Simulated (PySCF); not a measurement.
# SiSe⁺: the SCF solver's settings, part 2 of 2

PySCF 2.14.0; each run moves one setting of the base script, with the edits that it forces. Earlier steps stand in the parts before.

### Step 6. Second-order solver on

Edit 4 changes second-order solver: off → on.

input.py

```python
from pyscf import gto, scf, mp

mol = gto.M(
    atom='Si 0 0 0; Se 0 0 2.679',
    basis='def2-svp',
    charge=1,
    spin=1,
    verbose=4,
)
mf = scf.UHF(mol)
mf = mf.newton()
mf.kernel()
mp.MP2(mf).kernel()
mf.dip_moment()
print('orbital energies (hartree):', [e[max(0, n-3):n+3].round(4) for e, n in zip(mf.mo_energy, mol.nelec)])
```

Started as:

```console
$ OMP_NUM_THREADS=1 python input.py
```

Output:

```text
[... 20 set-up lines left out, the same as in an earlier log ...]
******** <class 'pyscf.soscf.newton_ah.SecondOrderUHF'> ********
method = SecondOrderUHF
[... 13 set-up lines left out, the same as in an earlier log ...]
******** <class 'pyscf.scf.uhf.UHF'> Newton solver flags ********
SCF tol = 1e-09
conv_tol_grad = None
max. SCF cycles = 50
[... 2 set-up lines left out, the same as in an earlier log ...]
max_cycle_inner = 12
max_stepsize = 0.05
ah_start_tol = 1e+09
ah_level_shift = 0
ah_conv_tol = 1e-12
ah_lindep = 1e-14
ah_start_cycle = 1
ah_max_cycle = 40
ah_grad_trust_region = 2.5
kf_interval = 4
kf_trust_region = 5
canonicalization = True
Set conv_tol_grad to 3.16228e-05
[... the frontier-level lines of each cycle are left out ...]
[... 1 set-up line left out, the same as in an earlier log ...]
[... 1 set-up line left out, the same as in an earlier log ...]
Initial guess E= -2687.80928769754  |g|= 0.337218
macro= 0  E= -2687.94171444234  delta_E= -0.132427  |g|= 0.154257  3 KF 18 JK
macro= 1  E= -2687.97830210212  delta_E= -0.0365877  |g|= 0.0379644  3 KF 12 JK
macro= 2  E= -2687.97910962183  delta_E= -0.00080752  |g|= 0.0119076  1 KF 5 JK
macro= 3  E= -2687.98107128637  delta_E= -0.00196166  |g|= 0.00846551  4 KF 20 JK
macro= 4  E= -2687.98120605694  delta_E= -0.000134771  |g|= 4.00995e-05  3 KF 14 JK
macro= 5  E= -2687.98120605695  delta_E= -1.04592e-11  |g|= 7.6833e-06  1 KF 2 JK
Canonicalize SCF orbitals
macro X = 6  E=-2687.98120605695  |g|= 7.6833e-06  total 16 KF 78 JK
converged SCF energy = -2687.98120605695  <S^2> = 1.6426088  2S+1 = 2.7514424

******** <class 'pyscf.mp.ump2.UMP2'> ********
nocc = (np.int64(24), np.int64(23)), nmo = (50, 50)
E(UMP2) = -2688.29736742547  E_corr = -0.316161368521578
E(SCS-UMP2) = -2688.26865279598  E_corr = -0.287446739028655
E_corr(same-spin) = -0.106092580612199
E_corr(oppo-spin) = -0.210068787909379

WARN: System has nonzero charge 1; the dipole moment is origin-dependent.
Location of origin: [0. 0. 0.]

Dipole moment(X, Y, Z, Debye):  0.00000, -0.00000,  3.94601
orbital energies (hartree): [array([-0.6532, -0.5256, -0.5256, -0.274 , -0.274 , -0.1829]), array([-0.7533, -0.635 , -0.635 , -0.3011, -0.1907, -0.1907])]
```

It took 1.8 s on 1 thread of Arm Neoverse V1, shared host.

This run: E(SCF) = -2687.981206 Eh (-0.0992 eV from the base), 6 macro-iterations, E(MP2) − E(SCF) = -0.31616 Eh, ⟨S²⟩ = 1.643.

⟨S²⟩ = 1.64 against 0.75 for a pure state: the determinant is spin-contaminated.

### Step 7. Smearing width 0.05 hartree

Edit 5 changes smearing width: none → 0.05 hartree; step after the SCF: mp2 → none.

input.py

```python
from pyscf import gto, scf

mol = gto.M(
    atom='Si 0 0 0; Se 0 0 2.679',
    basis='def2-svp',
    charge=1,
    spin=1,
    verbose=4,
)
mf = scf.UHF(mol)
mf = scf.addons.smearing_(mf, sigma=0.05, method='fermi')
mf.kernel()
mf.dip_moment()
print('orbital energies (hartree):', [e[max(0, n-3):n+3].round(4) for e, n in zip(mf.mo_energy, mol.nelec)])
```

Started as:

```console
$ OMP_NUM_THREADS=1 python input.py
```

Output:

```text
[... 20 set-up lines left out, the same as in an earlier log ...]
******** <class 'pyscf.scf.smearing.SmearingUHF'> ********
method = SmearingUHF
[... 14 set-up lines left out, the same as in an earlier log ...]
init E= -2686.98743640991
    sigma = 0.05  Optimized mu = -0.209461190754  entropy = 3.68185797829
    Total E(T) = -2687.74185856225  Free energy = -2687.92595146117  E0 = -2687.83390501171
cycle= 1 E= -2687.74185856225  delta_E= -0.754  |g|= 0.667  |ddm|= 0.777
    sigma = 0.05  Optimized mu = -0.426569265331  entropy = 4.86570693398
    Total E(T) = -2687.55552393411  Free energy = -2687.79880928081  E0 = -2687.67716660746
cycle= 2 E= -2687.55552393411  delta_E= 0.186  |g|= 0.997  |ddm|= 0.979
    sigma = 0.05  Optimized mu = -0.448646455565  entropy = 3.48260727637
    Total E(T) = -2687.84519161855  Free energy = -2688.01932198237  E0 = -2687.93225680046
cycle= 3 E= -2687.84519161855  delta_E= -0.29  |g|= 0.0825  |ddm|= 0.57
    sigma = 0.05  Optimized mu = -0.437756405679  entropy = 3.28225905364
    Total E(T) = -2687.85780418456  Free energy = -2688.02191713724  E0 = -2687.9398606609
cycle= 4 E= -2687.85780418456  delta_E= -0.0126  |g|= 0.0415  |ddm|= 0.0678
    sigma = 0.05  Optimized mu = -0.435381545726  entropy = 3.18438587121
    Total E(T) = -2687.86357249642  Free energy = -2688.02279178999  E0 = -2687.9431821432
cycle= 5 E= -2687.86357249642  delta_E= -0.00577  |g|= 0.00841  |ddm|= 0.0529
    sigma = 0.05  Optimized mu = -0.436079625364  entropy = 3.16024622553
    Total E(T) = -2687.86484649171  Free energy = -2688.02285880299  E0 = -2687.94385264735
cycle= 6 E= -2687.86484649171  delta_E= -0.00127  |g|= 0.00209  |ddm|= 0.0182
    sigma = 0.05  Optimized mu = -0.436033645215  entropy = 3.16600025588
    Total E(T) = -2687.86456697753  Free energy = -2688.02286699032  E0 = -2687.94371698392
cycle= 7 E= -2687.86456697753  delta_E= 0.00028  |g|= 0.00119  |ddm|= 0.00547
    sigma = 0.05  Optimized mu = -0.436177376688  entropy = 3.16610951793
    Total E(T) = -2687.86456487278  Free energy = -2688.02287034868  E0 = -2687.94371761073
cycle= 8 E= -2687.86456487278  delta_E= 2.1e-06  |g|= 0.0014  |ddm|= 0.00445
    sigma = 0.05  Optimized mu = -0.4361630261  entropy = 3.16632062018
    Total E(T) = -2687.86455535963  Free energy = -2688.02287139064  E0 = -2687.94371337513
cycle= 9 E= -2687.86455535963  delta_E= 9.51e-06  |g|= 0.000169  |ddm|= 0.00287
    sigma = 0.05  Optimized mu = -0.436185388625  entropy = 3.16638655771
    Total E(T) = -2687.86455208474  Free energy = -2688.02287141263  E0 = -2687.94371174868
cycle= 10 E= -2687.86455208474  delta_E= 3.27e-06  |g|= 2.17e-05  |ddm|= 0.000374
    sigma = 0.05  Optimized mu = -0.436191362743  entropy = 3.16636705016
    Total E(T) = -2687.86455306094  Free energy = -2688.02287141345  E0 = -2687.9437122372
cycle= 11 E= -2687.86455306094  delta_E= -9.76e-07  |g|= 3.98e-06  |ddm|= 8e-05
    sigma = 0.05  Optimized mu = -0.436191901659  entropy = 3.16636998183
    Total E(T) = -2687.86455291437  Free energy = -2688.02287141346  E0 = -2687.94371216392
cycle= 12 E= -2687.86455291437  delta_E= 1.47e-07  |g|= 4.86e-07  |ddm|= 8.39e-06
    sigma = 0.05  Optimized mu = -0.436191923931  entropy = 3.1663694665
    Total E(T) = -2687.86455294013  Free energy = -2688.02287141346  E0 = -2687.9437121768
cycle= 13 E= -2687.86455294013  delta_E= -2.58e-08  |g|= 4.33e-08  |ddm|= 1.25e-06
    sigma = 0.05  Optimized mu = -0.436191933239  entropy = 3.16636953307
    Total E(T) = -2687.86455293681  Free energy = -2688.02287141346  E0 = -2687.94371217514
cycle= 14 E= -2687.86455293681  delta_E= 3.32e-09  |g|= 2.21e-08  |ddm|= 1.4e-07
    sigma = 0.05  Optimized mu = -0.436191931943  entropy = 3.16636950387
    Total E(T) = -2687.86455293826  Free energy = -2688.02287141346  E0 = -2687.94371217586
cycle= 15 E= -2687.86455293826  delta_E= -1.45e-09  |g|= 1.42e-08  |ddm|= 3.18e-08
    sigma = 0.05  Optimized mu = -0.436191932225  entropy = 3.16636948954
    Total E(T) = -2687.86455293899  Free energy = -2688.02287141346  E0 = -2687.94371217622
cycle= 16 E= -2687.86455293899  delta_E= -7.22e-10  |g|= 5.01e-09  |ddm|= 2.06e-08
    sigma = 0.05  Optimized mu = -0.436191932783  entropy = 3.16636947882
    Total E(T) = -2687.86455293952  Free energy = -2688.02287141346  E0 = -2687.94371217649
Extra cycle  E= -2687.86455293952  delta_E= -5.36e-10  |g|= 2.47e-09  |ddm|= 1.13e-08
converged SCF energy = -2687.86455293952  <S^2> = -7.1054274e-15  2S+1 = 1

WARN: System has nonzero charge 1; the dipole moment is origin-dependent.
Location of origin: [0. 0. 0.]

Dipole moment(X, Y, Z, Debye): -0.00000, -0.00000,  2.15538
orbital energies (hartree): [array([-0.5781, -0.4918, -0.4918, -0.2487, -0.2487, -0.1638]), array([-0.8315, -0.5781, -0.4918, -0.4918, -0.2487, -0.2487])]
```

Wall time 1 s (1 thread of Arm Neoverse V1, shared host).

Outcome: E(SCF) = -2687.864553 Eh, ⟨S²⟩ = 0.000.

Smearing with one chemical potential does not keep the typed spin. The energy is that at the smeared occupations, without the entropy term. Smearing with one chemical potential need not keep the typed spin, and ⟨S²⟩ has no meaning at fractional occupations. Both spins end with the same levels: the smearing has lost the typed open shell.

### Step 8. All runs together

What follows sums up all 2 parts.

| run | E(SCF) (hartree) | from base (eV) | cycles | gap, α spin (eV) | after the SCF |
| --- | --- | --- | --- | --- | --- |
| base | -2687.977561 | 0 | 19 | 7.40 | MP2 correlation -8.933 eV |
| initial guess mod_huckel | -2687.977561 | 0.0000 | 20 | 7.40 | MP2 correlation -8.934 eV |
| point-group symmetry on | -2687.977561 | 0.0000 | 19 | 7.40 | MP2 correlation -8.933 eV |
| initial guess core | -2687.977561 | 0.0000 | 19 | 7.40 | MP2 correlation -8.933 eV |
| second-order solver on | -2687.981206 | -0.0992 | 6 macro | 6.85 | MP2 correlation -8.603 eV |
| smearing width 0.05 hartree | -2687.864553 | not comparable | 16 | n/a | n/a |

Wall time on 1 thread of Arm Neoverse V1, shared host, start-up included: base 1.4 s; initial guess mod_huckel 1.4 s; point-group symmetry on 1.8 s; initial guess core 1.3 s; second-order solver on 1.8 s; smearing width 0.05 hartree 1 s.

Distance from each run's final energy (log10 hartree) by cycle:

```csv
run,cycle 1,cycle 2,cycle 3,cycle 5,cycle 8,cycle 12
base,-0.8,-0.3,-2.2,-3.3,-3.1,-5.0
initial guess mod_huckel,-0.3,-0.2,-1.7,-2.9,-2.7,-5.3
point-group symmetry on,-0.8,-0.3,-2.2,-3.3,-3.1,-5.0
initial guess core,-0.8,-0.3,-2.2,-3.3,-3.1,-5.0
second-order solver on,-1.4,-2.5,-2.7,-11.0,done,done
smearing width 0.05 hartree,-0.9,-0.5,-1.7,-3.0,-4.9,-7.6
```

What this shows: The SCF energy stays the same, to the digits that matter, with initial guess mod_huckel or point-group symmetry on or initial guess core. PySCF falls back to minao for a guess that it doesn't know or can't read, so that run repeats the base. With second-order solver on the SCF ends in another solution, 0.10 eV lower: the path to self-consistency decides the state here. With initial guess mod_huckel, point-group symmetry on, initial guess core the path hardly changes: 19 to 20 cycles against 19.
